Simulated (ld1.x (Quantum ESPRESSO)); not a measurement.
# A TM potential for tellurium, from input to tests

Task: generate the file, and judge it by its errors in other configurations, its logarithmic derivatives, its ghosts and its cutoff.

The numbers are computed with ld1.x (Quantum ESPRESSO) 7.5 (LDA (PW92), scalar-relativistic, spin-unpolarised reference atom).

### Step 1. The atom and the settings

The settings as typed:

```json
{
 "element": "tellurium (Te, Z = 52)",
 "type": "norm-conserving Troullier–Martins (Kleinman–Bylander form)",
 "frozen core": "[Kr]",
 "valence charge": "16",
 "reference configuration": "4d10 5s2 5p4",
 "partial waves": "5s (bound): rc 1.50 bohr; 5p (bound): rc 2.15 bohr; 4d (bound): rc 1.45 bohr",
 "local potential": "the d channel",
 "core correction": "not asked for"
}
```

### Step 2. Generation

Contents of Te.in:

```
 &input
   title='Te', zed=52., rel=1, dft='PW', iswitch=3,
   config='[Kr] 4d10 5s2 5p4',
   nld=3, rlderiv=2.35, eminld=-5.0, emaxld=5.0, deld=0.02
 /
 &inputp
   pseudotype=2, tm=.true., lloc=2,
   nlcc=.false.,
   file_pseudopw='Te.UPF', file_wfcaegen='ae.wfc', file_wfcncgen='nc.wfc', file_beta='beta', file_chi='chi'
 /
3
5S  1  0   2.00   0.00  1.50  1.50  0.0
5P  2  1   4.00   0.00  2.15  2.15  0.0
4D  3  2  10.00   0.00  1.45  1.45  0.0
 &test
   configts(1)='4d10 5s2 5p4'
 /
```

The run is started by

```bash
$ ld1.x < Te.in > Te.out
```

Output in Te.out (without the banner and most projector matrices):

```text
     Program LD1 v.7.5
     --------------------------- All-electron run ----------------------------

     Te
     scalar relativistic calculation

     atomic number is 52.00
     dft =PW   lsd =0 sic =0 latt =0  beta=0.20 tr2=1.0E-14
     Exchange-correlation= PW
                           (   1   4   0   0   0   0   0)
     mesh =1245 r(mesh) =  99.36066 a.u. xmin = -7.00 dx = 0.01250
     1 Ry =  13.60569312 eV, c = 137.03599908

     n l     nl                  e(Ry)          e(Ha)          e(eV)
     1 0     1S 1( 2.00)     -2322.0749     -1161.0374    -31593.4379
     2 0     2S 1( 2.00)      -356.1607      -178.0804     -4845.8134
     2 1     2P 1( 6.00)      -319.9065      -159.9533     -4352.5498
     3 0     3S 1( 2.00)       -70.8393       -35.4197      -963.8184
     3 1     3P 1( 6.00)       -59.0535       -29.5268      -803.4642
     4 0     4S 1( 2.00)       -12.0534        -6.0267      -163.9953
     4 1     4P 1( 6.00)        -8.3933        -4.1967      -114.1969
     3 2     3D 1(10.00)       -41.1810       -20.5905      -560.2962
     4 2     4D 1(10.00)        -3.0649        -1.5325       -41.7006
     5 0     5S 1( 2.00)        -1.1288        -0.5644       -15.3576
     5 1     5P 1( 4.00)        -0.4492        -0.2246        -6.1111

     final scf error:  9.6E-15 reached in  36 iterations

     Etot =  -13577.696645 Ry,   -6788.848323 Ha, -184733.973871 eV

     Ekin =   14222.642565 Ry,    7111.321283 Ha,  193508.910144 eV
     Encl =  -32856.295653 Ry,  -16428.147827 Ha, -447032.675818 eV
     Eh   =    5395.634599 Ry,    2697.817299 Ha,   73411.348555 eV
     Exc  =    -339.678156 Ry,    -169.839078 Ha,   -4621.556751 eV

     normalization and overlap integrals

     s(1S/1S) =  1.000000  <r> =   0.0278  <r2> =    0.0010  r(max) =   0.0181
     s(2S/2S) =  1.000000  <r> =   0.1200  <r2> =    0.0170  r(max) =   0.1014
     s(2P/2P) =  1.000000  <r> =   0.1048  <r2> =    0.0134  r(max) =   0.0810
     s(3S/3S) =  1.000000  <r> =   0.3226  <r2> =    0.1190  r(max) =   0.2934
     s(3P/3P) =  1.000000  <r> =   0.3206  <r2> =    0.1192  r(max) =   0.2861
     s(4S/4S) =  1.000000  <r> =   0.7647  <r2> =    0.6613  r(max) =   0.7038
     s(4P/4P) =  1.000000  <r> =   0.8213  <r2> =    0.7700  r(max) =   0.7399
     s(3D/3D) =  1.000000  <r> =   0.2970  <r2> =    0.1045  r(max) =   0.2372
     s(4D/4D) =  1.000000  <r> =   0.9732  <r2> =    1.1146  r(max) =   0.8076
     s(5S/5S) =  1.000000  <r> =   2.0760  <r2> =    4.9007  r(max) =   1.7749
     s(5P/5P) =  1.000000  <r> =   2.6628  <r2> =    8.2316  r(max) =   2.1679

     ------------------------ End of All-electron run ------------------------

     --------------------- Generating NC pseudopotential ---------------------

      Generating local pot.: lloc=2, matching radius rcloc =   1.4500

      Wfc   5S  rcut= 1.490  Using Troullier-Martins method

      Wfc   5P  rcut= 2.168  Using Troullier-Martins method

     ------------------- End of pseudopotential generation -------------------

     [... the all-electron block is printed once more ...]


     Computing logarithmic derivative in   2.35144
     Computing logarithmic derivative in   2.35144
     Computing the partial wave expansion
     R is outside the sphere for l=    0 j= 0.00
     R is outside the sphere for l=    1 j= 0.00
       no projector for channel:   2

     ---------------------- Testing the pseudopotential ----------------------

     Te
     scalar relativistic calculation

     atomic number is 52.00   valence charge is 16.00
     dft =PW   lsd =0 sic =0 latt =0  beta=0.20 tr2=1.0E-14
     mesh =1245 r(mesh) =  99.36066 xmin = -7.00 dx = 0.01250

     n l     nl             e AE (Ry)        e PS (Ry)    De AE-PS (Ry)
     3 2     4D   1(10.00)       -3.06494       -3.06495        0.00001
     1 0     5S   1( 2.00)       -1.12876       -1.12876       -0.00000
     2 1     5P   1( 4.00)       -0.44916       -0.44916        0.00000

     eps = 9.9E-15  iter = 27

     Etot =  -13577.696645 Ry,   -6788.848323 Ha, -184733.973871 eV
     Etotps =  -188.410191 Ry,     -94.205096 Ha,   -2563.451246 eV

     Ekin =     126.934377 Ry,      63.467189 Ha,    1727.030186 eV
     Encl =    -461.043631 Ry,    -230.521815 Ha,   -6272.818155 eV
     Ehrt =     159.801044 Ry,      79.900522 Ha,    2174.203963 eV
     Ecxc =     -19.497277 Ry,      -9.748638 Ha,    -265.273961 eV
     Epseu=       5.395294 Ry,       2.697647 Ha,      73.406719 eV

     ---------------------- End of pseudopotential test ----------------------
```

Wall time 2.6 s (1 thread, shared host). (Generation and the later configuration tests together.)

All-electron and pseudo partial waves u(r) = r·R(r), from the program's wave files:

```
r (bohr)    4d AE   4d PS    5p AE   5p PS
   0.108  -0.3955  0.0129  -0.0451  0.0024
   0.215  -0.5790  0.0937   0.1972  0.0098
   0.322  -0.2057  0.2734   0.1017  0.0221
   0.430   0.3171  0.5314  -0.1172  0.0399
   0.538   0.7369  0.7999  -0.2716  0.0634
   0.645   0.9879  1.0057  -0.3150  0.0928
   0.752   1.0947  1.1117  -0.2688  0.1286
   0.860   1.1000  1.1197  -0.1664  0.1714
   0.968   1.0426  1.0574  -0.0382  0.2209
   1.075   0.9530  0.9603   0.0937  0.2758
   1.182   0.8500  0.8521   0.2183  0.3353
   1.290   0.7443  0.7445   0.3301  0.3977
   1.398   0.6435  0.6435   0.4251  0.4597
   1.505   0.5520  0.5520   0.5022  0.5174
   1.612   0.4703  0.4703   0.5631  0.5685
   1.720   0.3980  0.3980   0.6096  0.6110
   1.828   0.3354  0.3354   0.6429  0.6430
   1.935   0.2821  0.2821   0.6645  0.6645
   2.042   0.2367  0.2367   0.6765  0.6765
   2.150   0.1979  0.1979   0.6806  0.6806
   2.258   0.1651  0.1651   0.6779  0.6779
   2.365   0.1378  0.1378   0.6699  0.6699
   2.472   0.1149  0.1149   0.6575  0.6575
   2.580   0.0955  0.0955   0.6416  0.6416
   2.688   0.0794  0.0794   0.6230  0.6230
   2.795   0.0660  0.0660   0.6027  0.6027
```

[end of part 1 of 2]
